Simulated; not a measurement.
**C4F2 sheet: levels of theory**

Aim: for C4F2 sheet, compare levels of theory; the runs are relaxing cell and atoms and single point.

Method: DFT PBE, scalar-relativistic, plane waves, PAW, and further levels as typed in the inputs.

## (1) Starting point

The structure is hexagonal, space group P-6m2 (No. 187). The conventional cell has a = 2.595 Å, b = 2.595 Å, c = 21.290 Å, α = 90.00°, β = 90.00°, γ = 120.00°. F (site symmetry 3m) has 1 C at 1.37 Å as nearest neighbours. Around C (site symmetry 3m) lie 1 F at 1.37 Å. C (site symmetry 3m) is surrounded by 4 C at 1.55 to 1.58 Å.

Coordinates:

```cif
data_structure
_symmetry_space_group_name_H-M 'P-6m2'
_symmetry_Int_Tables_number 187
_cell_length_a 2.5953
_cell_length_b 2.5953
_cell_length_c 21.2900
_cell_angle_alpha 90.000
_cell_angle_beta 90.000
_cell_angle_gamma 120.000
_cell_volume 124.19
loop_
_atom_site_label
_atom_site_type_symbol
_atom_site_symmetry_multiplicity
_atom_site_Wyckoff_symbol
_atom_site_fract_x
_atom_site_fract_y
_atom_site_fract_z
_atom_site_occupancy
F1 F 2 g 0.00000 0.00000 0.37576 1
C1 C 2 g 0.00000 0.00000 0.44011 1
C2 C 2 h 0.33333 0.66667 0.46360 1
```

## (2) Relaxing cell and atoms: C4F2 sheet, no spin

Contents of input.yaml:

```yaml
crystal:
  lattice:
    - [2.5953, 0.0, 0.0]
    - [-1.29765, 2.2475957304, 0.0]
    - [0.0, 0.0, 21.29]
  atoms:
    - { symbol: F, position: [0.0, 0.0, 0.3757632691] }
    - { symbol: C, position: [0.0, 0.0, 0.440112729] }
    - { symbol: C, position: [0.3333333333, 0.6666666667, 0.4635979333] }
    - { symbol: C, position: [0.3333333333, 0.6666666667, 0.5364020667] }
    - { symbol: C, position: [0.0, 0.0, 0.559887271] }
    - { symbol: F, position: [0.0, 0.0, 0.6242367309] }
scf:
  occupations: { method: fixed }
  n_extra_bands: 4
output:
  forces: true
  stress: true
  write_density: true
  write_potential: true
  elf: true
  volumetric_format: npy
kpoints:
  mp_grid: { grid: [12, 12, 1] }
hamiltonian:
  xc: pbe
relax:
  f_tol: 0.005
  max_steps: 120
  cell: { fix: [c, alpha, beta] }
```

Command:

```console
$ dft run input.yaml --threads 2 --pin off --max-ram 6144MiB --backend cpu --events-out ev --progress --plain --runs-dir out
```

What it wrote:

```text
Warning: RAYON_NUM_THREADS=2 ignored (pool sized by the plan → 2); use --threads N
scf.n_extra_bands = 4 over 15 filled bands (N_el = 30.0): the run solves 19 bands
Engine: dft, x86_64-unknown-linux-gnu
Pseudopotentials: kind: paw
Pseudopotential: F, paw, valence charge 7, recommended cutoff 420 eV (normal), F.paw
Pseudopotential: C, paw, valence charge 4, recommended cutoff 420 eV (normal), C.paw
Functional definition: PBE
  parameter kappa = 0.804
  parameter beta = 0.06672455060314922
  exchange = pbe_x(kappa = kappa, mu = beta*pi^2/3)
  correlation = pbe_c(beta = beta)
Crystal: 6 atoms, lattice volume = 124.189 Å³
Basis set: ecut = 420 eV, 2489 PW (Γ), exchange–correlation on 36×36×288 points (8 copies of the dense FFT grid, shifted against one another)
Bands: 19, of which v1, the nominal top of the filled ones, is band 15 counted from 1 (14 counted from 0)
Symmetry: 12 space group operations
Space group: P-6m2 (ITA 187), of the structure as read, at distance tolerance 5.0e-5 Å
k-points: 19 of 144 (time reversal used)
Non-local potential: F, projectors of the file, l = 0: 2, l = 1: 2, l = 2: 1
Non-local potential: C, projectors of the file, l = 0: 2, l = 1: 2, l = 2: 1
PAW form: soft (Blöchl's): semilocal exchange-correlation on the pseudo side does not see the compensation charge
PAW one-centre angular grid: F, 110 points (default); XC on 64 Gauss nodes
PAW one-centre angular grid: C, 110 points (default); XC on 64 Gauss nodes
Initial density: superposition of atomic densities (neutral atoms: chi_scale 0, normalization atom), corrected by the library's trained network
Initial wavefunctions: pseudopotential atomic-orbital guess
Functional: x = pbe(κ = 0.804, μ = 0.2195149727645171), c = pbe(β = 0.06672455060314922)
SCF iter   1: F=—  HF=-2617.853079 eV  |F-HF|=—  |Δ(HF+E_count)|=         —  Δρ=5.17e-3  dr2=2.28e-2  ethr=1.77e-3  ⟨swp⟩=5.5  Hψ=1970  notcnv=0  defer=34
preconditioner: auto → none  [insulator: Δε(μ)=4.334 eV  Ē_g=16.755 eV  n_scr=14 (ndim 8)  ℏωp=18.3 eV  f_vac=0.637  ε∞_Penn≈2.2]
SCF iter   2: F=—  HF=-2617.850026 eV  |F-HF|=—  |Δ(HF+E_count)|=   3.05e-3  Δρ=3.27e-3  dr2=1.30e-2  ethr=7.60e-5  ⟨swp⟩=4.4  Hψ=1051  notcnv=0  defer=38
SCF iter   3: F=—  HF=-2617.847970 eV  |F-HF|=—  |Δ(HF+E_count)|=   2.06e-3  Δρ=1.39e-3  dr2=2.27e-3  ethr=4.33e-5  ⟨swp⟩=3.4  Hψ=708  notcnv=0  defer=38
SCF iter   4: F=—  HF=-2617.847787 eV  |F-HF|=—  |Δ(HF+E_count)|=   1.83e-4  Δρ=5.63e-4  dr2=2.67e-4  ethr=7.56e-6  ⟨swp⟩=2.0  Hψ=503  notcnv=0  defer=38
SCF iter   5: F=—  HF=-2617.847861 eV  |F-HF|=—  |Δ(HF+E_count)|=   7.40e-5  Δρ=1.20e-4  dr2=1.19e-5  ethr=8.89e-7  ⟨swp⟩=2.3  Hψ=617  notcnv=0  defer=38
SCF iter   6: F=—  HF=-2617.847999 eV  |F-HF|=—  |Δ(HF+E_count)|=   1.37e-4  Δρ=3.08e-5  dr2=5.19e-7  ethr=3.98e-8  ⟨swp⟩=2.1  Hψ=685  notcnv=0  defer=32
SCF iter   7: F=-2617.848005 eV  HF=-2617.848005 eV  |F-HF|=5.48e-8  |Δ(HF+E_count)|=   6.05e-6  Δρ=4.89e-6  dr2=1.72e-8  ethr=3.33e-10  ⟨swp⟩=12.1  Hψ=3267  notcnv=0
SCF 1 converged in 7 iterations: F = -2617.848005 eV  dr2 = 1.72e-8
relax step   1: F+E_penalty+E_count = -2617.84800468 eV  Δ(F+E_penalty+E_count) = +0.000e0 eV  max|allowed force component| = 5.053e-1 eV/Å  Δτ_max = 0.0000 Å  P = -1.621 GPa  Ω = 124.189 Å³  fix = [c, alpha, beta]  reactions: c +1.745 GPa  (7 SCF iters, dr2 threshold 1.00e-7 eV, accepted)
Crystal: 6 atoms, lattice volume = 120.988 Å³
Basis set: ecut = 420 eV, 2405 PW (Γ), exchange–correlation on 36×36×288 points (8 copies of the dense FFT grid, shifted against one another)
Initial density: handed on by an earlier stage of this run
Initial wavefunctions: those handed on with the density
iter 1 solved again at ethr=1.57e-4 eV; its pass at ethr=3.10e-3 eV (dr2=4.72e-2 eV) is discarded
SCF iter   1: F=—  HF=-2617.898221 eV  |F-HF|=—  |Δ(HF+E_count)|=         —  Δρ=1.21e-2  dr2=4.76e-2  ethr=1.57e-4  ⟨swp⟩=2.1  Hψ=2019  notcnv=0  defer=34
preconditioner: auto → none  [insulator: Δε(μ)=4.112 eV  Ē_g=16.801 eV  n_scr=14 (ndim 8)  ℏωp=18.5 eV  f_vac=0.637  ε∞_Penn≈2.2]
SCF iter   2: F=—  HF=-2617.890889 eV  |F-HF|=—  |Δ(HF+E_count)|=   7.33e-3  Δρ=5.96e-3  dr2=1.79e-2  ethr=1.57e-4  ⟨swp⟩=3.2  Hψ=706  notcnv=0  defer=38
SCF iter   3: F=—  HF=-2617.889827 eV  |F-HF|=—  |Δ(HF+E_count)|=   1.06e-3  Δρ=3.15e-3  dr2=7.42e-3  ethr=5.95e-5  ⟨swp⟩=3.7  Hψ=822  notcnv=0  defer=38
SCF iter   4: F=—  HF=-2617.888762 eV  |F-HF|=—  |Δ(HF+E_count)|=   1.06e-3  Δρ=1.10e-3  dr2=3.08e-4  ethr=2.47e-5  ⟨swp⟩=3.3  Hψ=675  notcnv=0  defer=38
SCF iter   5: F=—  HF=-2617.888915 eV  |F-HF|=—  |Δ(HF+E_count)|=   1.53e-4  Δρ=4.04e-4  dr2=3.63e-5  ethr=1.03e-6  ⟨swp⟩=2.2  Hψ=619  notcnv=0  defer=35
SCF iter   6: F=—  HF=-2617.888933 eV  |F-HF|=—  |Δ(HF+E_count)|=   1.84e-5  Δρ=5.48e-5  dr2=1.17e-6  ethr=1.21e-7  ⟨swp⟩=2.5  Hψ=652  notcnv=0  defer=35
SCF iter   7: F=-2617.888934 eV  HF=-2617.888934 eV  |F-HF|=9.11e-9  |Δ(HF+E_count)|=   3.59e-7  Δρ=1.03e-5  dr2=3.64e-8  ethr=2.00e-9  ⟨swp⟩=11.6  Hψ=3228  notcnv=0
SCF 2 converged in 7 iterations: F = -2617.888934 eV  dr2 = 3.64e-8
relax step   2: F+E_penalty+E_count = -2617.88893358 eV  Δ(F+E_penalty+E_count) = -4.093e-2 eV  max|allowed force component| = 5.599e-1 eV/Å  Δτ_max = 0.0339 Å  P = -0.727 GPa  Ω = 120.988 Å³  energy of the carried Pulay correction = +7.841e-3 eV  fix = [c, alpha, beta]  reactions: c -1.811 GPa  (7 SCF iters, dr2 threshold 6.00e-7 eV, accepted)
Crystal: 6 atoms, lattice volume = 121.345 Å³
iter 1 solved again at ethr=1.75e-5 eV; its pass at ethr=3.10e-3 eV (dr2=5.25e-3 eV) is discarded
SCF iter   1: F=—  HF=-2617.898343 eV  |F-HF|=—  |Δ(HF+E_count)|=         —  Δρ=4.63e-3  dr2=5.15e-3  ethr=1.75e-5  ⟨swp⟩=3.1  Hψ=1587  notcnv=0  defer=38
preconditioner: auto → none  [insulator: Δε(μ)=4.116 eV  Ē_g=16.892 eV  n_scr=14 (ndim 8)  ℏωp=18.5 eV  f_vac=0.638  ε∞_Penn≈2.2]
SCF iter   2: F=—  HF=-2617.897725 eV  |F-HF|=—  |Δ(HF+E_count)|=   6.18e-4  Δρ=2.16e-3  dr2=1.61e-3  ethr=1.72e-5  ⟨swp⟩=2.9  Hψ=705  notcnv=0  defer=38
SCF iter   3: F=—  HF=-2617.897804 eV  |F-HF|=—  |Δ(HF+E_count)|=   7.88e-5  Δρ=1.10e-3  dr2=9.00e-4  ethr=5.36e-6  ⟨swp⟩=3.6  Hψ=750  notcnv=0  defer=38
SCF iter   4: F=—  HF=-2617.897671 eV  |F-HF|=—  |Δ(HF+E_count)|=   1.32e-4  Δρ=3.94e-4  dr2=4.58e-5  ethr=3.00e-6  ⟨swp⟩=2.7  Hψ=559  notcnv=0  defer=37
SCF iter   5: F=—  HF=-2617.897785 eV  |F-HF|=—  |Δ(HF+E_count)|=   1.14e-4  Δρ=1.17e-4  dr2=3.34e-6  ethr=1.53e-7  ⟨swp⟩=2.0  Hψ=568  notcnv=0  defer=27
SCF iter   6: F=-2617.897787 eV  HF=-2617.897787 eV  |F-HF|=8.06e-8  |Δ(HF+E_count)|=   1.65e-6  Δρ=2.58e-5  dr2=1.80e-7  ethr=2.00e-9  ⟨swp⟩=11.9  Hψ=3250  notcnv=0
SCF 3 converged in 6 iterations: F = -2617.897787 eV  dr2 = 1.80e-7
relax step   3: F+E_penalty+E_count = -2617.89778706 eV  Δ(F+E_penalty+E_count) = -8.853e-3 eV  max|allowed force component| = 2.752e-1 eV/Å  Δτ_max = 0.0131 Å  P = -0.425 GPa  Ω = 121.345 Å³  energy of the carried Pulay correction = +6.956e-3 eV  fix = [c, alpha, beta]  reactions: c -0.236 GPa  (6 SCF iters, dr2 threshold 6.00e-7 eV, accepted)
[... 9 lines left out ...]
relax step   4: F+E_penalty+E_count = -2617.90047058 eV  Δ(F+E_penalty+E_count) = -2.684e-3 eV  max|allowed force component| = 9.505e-2 eV/Å  Δτ_max = 0.0044 Å  P = -0.023 GPa  Ω = 121.069 Å³  energy of the carried Pulay correction = +7.640e-3 eV  fix = [c, alpha, beta]  reactions: c +0.336 GPa  (5 SCF iters, dr2 threshold 6.00e-7 eV, accepted)
[... 9 lines left out ...]
relax step   5: F+E_penalty+E_count = -2617.90125623 eV  Δ(F+E_penalty+E_count) = -7.857e-4 eV  max|allowed force component| = 2.751e-2 eV/Å  Δτ_max = 0.0019 Å  P = +0.040 GPa  Ω = 120.869 Å³  energy of the carried Pulay correction = +8.138e-3 eV  fix = [c, alpha, beta]  reactions: c +0.087 GPa  (5 SCF iters, dr2 threshold 5.65e-7 eV, accepted)
[... 8 lines left out ...]
relax step   6: F+E_penalty+E_count = -2617.90123343 eV  Δ(F+E_penalty+E_count) = +2.281e-5 eV  max|allowed force component| = 3.664e-4 eV/Å  Δτ_max = 0.0005 Å  P = +0.055 GPa  Ω = 120.886 Å³  energy of the carried Pulay correction = +8.096e-3 eV  fix = [c, alpha, beta]  reactions: c +0.166 GPa  (4 SCF iters, dr2 threshold 4.73e-8 eV, accepted)
[... 11 lines left out ...]
relax step   7: F+E_penalty+E_count = -2617.89400948 eV  Δ(F+E_penalty+E_count) = +7.224e-3 eV  max|allowed force component| = 1.694e-3 eV/Å  Δτ_max = 0.0000 Å  P = -0.060 GPa  Ω = 120.886 Å³  fix = [c, alpha, beta]  reactions: c -0.004 GPa  stress off target by 8.85e-2 GPa on what of the cell is left free  SCF on the basis re-selected at this cell (its energy is not comparable with the rows above)  (7 SCF iters)
[... 9 lines left out ...]
relax step   8: F+E_penalty+E_count = -2617.89426081 eV  Δ(F+E_penalty+E_count) = -2.513e-4 eV  max|allowed force component| = 2.701e-4 eV/Å  Δτ_max = 0.0000 Å  P = +0.000 GPa  Ω = 120.804 Å³  energy of the carried Pulay correction = +2.285e-4 eV  fix = [c, alpha, beta]  reactions: c +0.001 GPa  (4 SCF iters, dr2 threshold 1.96e-8 eV, accepted)
iter 1 solved again at ethr=8.30e-8 eV; its pass at ethr=3.10e-3 eV (dr2=2.49e-5 eV) is discarded
SCF iter   1: F=—  HF=-2617.893834 eV  |F-HF|=—  |Δ(HF+E_count)|=         —  Δρ=1.11e-5  dr2=3.24e-8  ethr=8.30e-8  ⟨swp⟩=4.5  Hψ=3436  notcnv=0  defer=38
preconditioner: auto → none  [insulator: Δε(μ)=4.094 eV  Ē_g=16.911 eV  n_scr=14 (ndim 8)  ℏωp=18.5 eV  f_vac=0.638  ε∞_Penn≈2.2]
SCF iter   2: F=—  HF=-2617.893944 eV  |F-HF|=—  |Δ(HF+E_count)|=   1.11e-4  Δρ=4.84e-6  dr2=8.90e-9  ethr=1.08e-10  ⟨swp⟩=3.2  Hψ=899  notcnv=0  defer=36
SCF iter   3: F=—  HF=-2617.893944 eV  |F-HF|=—  |Δ(HF+E_count)|=   4.59e-9  Δρ=2.51e-6  dr2=3.23e-9  ethr=2.97e-11  ⟨swp⟩=2.3  Hψ=626  notcnv=0  defer=36
SCF iter   4: F=—  HF=-2617.893944 eV  |F-HF|=—  |Δ(HF+E_count)|=   1.16e-9  Δρ=9.30e-7  dr2=2.31e-9  ethr=1.08e-11  ⟨swp⟩=2.9  Hψ=818  notcnv=0  defer=36
SCF iter   5: F=-2617.893944 eV  HF=-2617.893944 eV  |F-HF|=6.37e-12  |Δ(HF+E_count)|=  4.51e-10  Δρ=1.71e-7  dr2=2.85e-11  ethr=1.00e-12  ⟨swp⟩=14.6  Hψ=3074  notcnv=0
SCF 9 converged in 5 iterations: F = -2617.893944 eV  dr2 = 2.85e-11
relax step   9: F+E_penalty+E_count = -2617.89394434 eV  Δ(F+E_penalty+E_count) = +3.165e-4 eV  max|allowed force component| = 2.677e-4 eV/Å  Δτ_max = 0.0000 Å  P = -0.002 GPa  Ω = 120.804 Å³  fix = [c, alpha, beta]  reactions: c -0.000 GPa  stress off target by 3.22e-3 GPa on what of the cell is left free  SCF on the basis re-selected at this cell (its energy is not comparable with the rows above)  (5 SCF iters)
basis re-selected at this cell: Δ(F+E_penalty+E_count) = +3.165e-4 eV, ΔP = -0.002 GPa vs the last step (what re-selecting the basis moved, of the pressure what is left beyond the Pulay correction that the steps carried, after the strain that the cell walked since its last selection, with what the two solves' SCF thresholds leave and, on support functions, any second-order correction that the steps lacked; it is no measure of the basis error at this ecutwfc). This SCF's stress stands 3.22e-3 GPa from its target on what of the cell is left free (relax.cell.stress_tol is 5.00e-2 GPa) and its largest allowed force component is 2.68e-4 eV/Å (relax.f_tol is 5.00e-3 eV/Å): within both
WARN: The output density's exchange-correlation potential varies sharply where the density is thin. Do not read a vacuum level from v_tot or v_xc, or from such a field of the output density. On a cell that repeats whose density bears no net charge and no dipole along the vacuum's axis use v_es (v_loc + v_h of the components); under efield.dipole_correction with no amplitude use v_es + v_field, which holds any external_charges[].barrier, or the levels of the report's work_function block, which leave it out; under a non-zero efield.amplitude the vacuum is tilted and has no level; on a cell that repeats and bears such a dipole with no correction it is tilted too, and efield.dipole_correction with no amplitude gives each side of its ramp a level where efield: is served; in a cell that repeats whose density bears a net charge (total_charge, or a fill off its count) it is curved and has none; of a slab under crystal.periodic whose density bears no net charge use v_es, which has a level on each side, short of where the two are joined; of another it falls or rises all the way out and has none; of a slab beside external_charges read slab_vacuum_level instead, which it has where they leave it neutral. The grid or the basis barely resolves most such structure, and the values can differ between equally converged runs; as a rule a tighter scf.convergence.dr2_threshold does not remove it. Where the density itself ripples (under the LDA too) a higher basis.ecutwfc lessens it. The files hold the spikes' plane waves up to the density's cutoff. Files: v_tot_of_output_density and the like, and their columns of v_z.tsv (output.write_potential); v_xc_of_output_density and the like, and their columns of v_comp_z.tsv (output.write_potential_components). Measured: with its Gaussian average of σ = 0.25 Å subtracted twice, the exchange-correlation potential is over 0.1 eV at 2 of the grid points where the equally averaged density (valence and model cores) is under 1e-3 e/Å³, and 0.105 eV at the most among them, at an averaged density of 6.0e-8 e/Å³. The input density's (outcome.potential() and, of a run that writes arrays, v_tot and v_xc) is over 0.1 eV, so measured, at 10 points of its own thin density, 0.130 eV at the most. See output.write_potential in the manual, Limitations
SCF converged after 5 iterations
Free energy (F): -2617.893944 eV
Harris-Foulkes:  -2617.893944 eV  (|F-HF|=6.37e-12)
Internal energy: -2617.893944 eV  (E = F + TS)
E sigma→0 (E₀):  -2617.893944 eV
Fermi energy:    -2.093758 eV
--- Per-component energies (eV) ---
  E_band       = -350.690592
  E_kinetic    = 775.246191
  E_local      = -24378.319674  (includes V_loc(G=0)·N_el)
  E_nonlocal   = 252.577249
  E_hartree    = 11799.975008
  E_xc         = -351.278091
  E_vxc        = -442.354856  (∫ρ·V_xc dr)
  E_paw        = -797.143823  (= ΣΔE_a)
  E_vpaw       = -157.794019  (= ΣTr[D̂ρ^β])
  E_aug_tail   = 0.004113  (compensation charges beyond the density's cutoff)
  E_ewald      = 10081.045083
  E_smearing   = -0.000000  (= −TS)
  E_closure    = -0.000000  (closes the sum)
  Σ components = -2617.893944   (vs F -2617.893944, Δ=0.00e0)
--- Forces (eV/Å), atoms counted from 1 ---
  atom   1  F      0.00000000     0.00000000    -0.00017115
  atom   2  C      0.00000000    -0.00000000     0.00025826
  atom   3  C      0.00000000     0.00000000    -0.00026773
  atom   4  C      0.00000000     0.00000000     0.00026773
  atom   5  C      0.00000000    -0.00000000    -0.00025826
  atom   6  F      0.00000000     0.00000000     0.00017115
  max |Σ_I F_I| component: 3.33e-16 eV/Å
--- Stress (GPa, compression-positive) ---
       -0.003223       0.000000       0.000000
        0.000000      -0.003223       0.000000
        0.000000       0.000000      -0.000041
  P = ⅓ Tr σ = -0.0022 GPa (-0.022 kbar)
--- Band table (eV; the first three rows and the last of 19) ---
  k-point 0: bands = ["-27.7020", "-27.6604", "-21.6336", "-18.3277", "-12.3739", "-9.7466", "-6.4971", "-6.1140", "-6.1140", "-5.8161", "-5.8161", "-3.4746", "-3.4746", "-2.0938", "-2.0938", "2.0005", "3.8316", "4.0838", "4.0838"]
  k-point 1: bands = ["-27.6411", "-27.6020", "-21.4874", "-18.2016", "-12.2817", "-9.7221", "-6.9129", "-6.2834", "-6.2452", "-6.1704", "-5.9234", "-3.9326", "-3.6495", "-2.6469", "-2.3123", "2.3331", "3.8103", "4.4786", "4.5448"]
  k-point 2: bands = ["-27.4711", "-27.4390", "-21.0499", "-17.8253", "-12.0236", "-9.6876", "-8.1586", "-7.1010", "-6.7401", "-6.7184", "-6.2189", "-4.6116", "-4.0088", "-3.8379", "-2.7954", "2.9950", "3.4268", "5.3783", "5.6555"]
  k-point 18: bands = ["-26.5917", "-26.5881", "-15.9624", "-14.8582", "-13.1177", "-13.0124", "-12.2288", "-10.6367", "-9.5596", "-8.8711", "-8.2849", "-6.6113", "-6.2326", "-5.8339", "-4.9213", "5.1162", "5.1419", "7.8763", "7.9468"]
--- Relaxed structure (7 steps of the walk, 7 accepted, 2 SCFs on fresh bases) ---
  F+E_penalty+E_count = -2617.89394434 eV   max|allowed force component| = 2.677e-4 eV/Å   (the final SCF, on the basis selected at the relaxed cell)
  cell:  # Å, volume = 120.8035 Å³
    - [2.5596856132750503, 0.0, 0.0]
    - [-1.2798428066375251, 2.216752766797744, 0.0]
    - [0.0, 0.0, 21.29]
  atoms:
    - { symbol: F, position: [1.5407439555097887e-33, -1.6447748512725933e-17, 0.3749958822738655] }
    - { symbol: C, position: [1.5407439555097887e-33, -1.6447748512725933e-17, 0.439215214544411] }
    - { symbol: C, position: [0.3333333333333333, 0.6666666666666666, 0.4631515975877579] }
    - { symbol: C, position: [0.3333333333333333, 0.6666666666666666, 0.5368484024122422] }
    - { symbol: C, position: [1.5407439555097887e-33, -1.6447748512725933e-17, 0.5607847854555891] }
    - { symbol: F, position: [1.5407439555097887e-33, -1.6447748512725933e-17, 0.6250041177261346] }
```

Wall time 12 s (2 threads of Intel Xeon 6975P-C (Granite Rapids), shared host); peak memory 0.4 GiB.

Step by step:

| step | E - E(step 1) (eV/cell) | largest force component (eV/Å) | pressure (GPa) | volume (Å³) |
| --- | --- | --- | --- | --- |
| 1 | 0.0000 | 0.5053 | -1.62 | 124.19 |
| 2 | -0.0409 | 0.5599 | -0.73 | 120.99 |
| 3 | -0.0498 | 0.2752 | -0.42 | 121.35 |
| 4 | -0.0525 | 0.0950 | -0.02 | 121.07 |
| 5 | -0.0533 | 0.0275 | 0.04 | 120.87 |
| 6 | -0.0532 | 0.0004 | 0.06 | 120.89 |
| 7 | -0.0460 | 0.0017 | -0.06 | 120.89 |
| 8 | -0.0463 | 0.0003 | 0.00 | 120.80 |
| 9 | -0.0459 | 0.0003 | 0.00 | 120.80 |

Step 1 is the start. Steps 7, 9 each repeat the geometry before them on a plane-wave basis chosen anew, so the energy can jump there without any move.

|  | before | after | change |
| --- | --- | --- | --- |
| a (Å) | 2.595 | 2.560 | -1.4 % |
| b (Å) | 2.595 | 2.560 | -1.4 % |
| shortest distance (Å) | 1.370 | 1.367 | -0.2 % |
| space group (0.01 Å) | P-6m2 | P-6m2 | same |

Forces and stress were held to the start's 12 operations: a distortion of lower symmetry was not tested.

Density in a lattice plane of the grid's cell (edges 2.56 and 21.29 Å, at 1.000 of the third edge), which holds F and C.

Ten even steps from ' ' (0.00 e/Å³) to '@' (3.57 e/Å³):
```
            
            
            
            
            
            
%%--      --
@@==      ==
====::..::==
      ..    
====::..::==
@@==      ==
%%--      --
            
            
            
            
            
            
            
```
Columns run along the first of these edges and rows up along the second, over one cell in 6 and 20 even steps from the bottom left corner. Atoms in the plane (fractional): F at (0.00, 0.37), C at (0.00, 0.44), C at (0.00, 0.56), F at (0.00, 0.63).

ELF in the same plane.

Ten even steps from '0' (0.00) to '9' (0.81):
```
000000
000000
000000
000000
000000
000000
995059
982028
189798
003530
189798
982028
995059
000000
000000
000000
000000
000000
000000
000000
```
Columns run along the first of these edges and rows up along the second, over one cell in 6 and 20 even steps from the bottom left corner. Atoms in the plane (fractional): F at (0.00, 0.37), C at (0.00, 0.44), C at (0.00, 0.56), F at (0.00, 0.63).

Both are smooth fields of the valence electrons: close to the nuclei they are not physical.

Outside the cores ELF peaks at 0.95 on the C–C line, 0.7 Å from C; 0.86 beside F, off the lines to its neighbours, 0.6 Å from F; 0.80 on the C–F line, 0.6 Å from C.

[end of part 1 of 2]
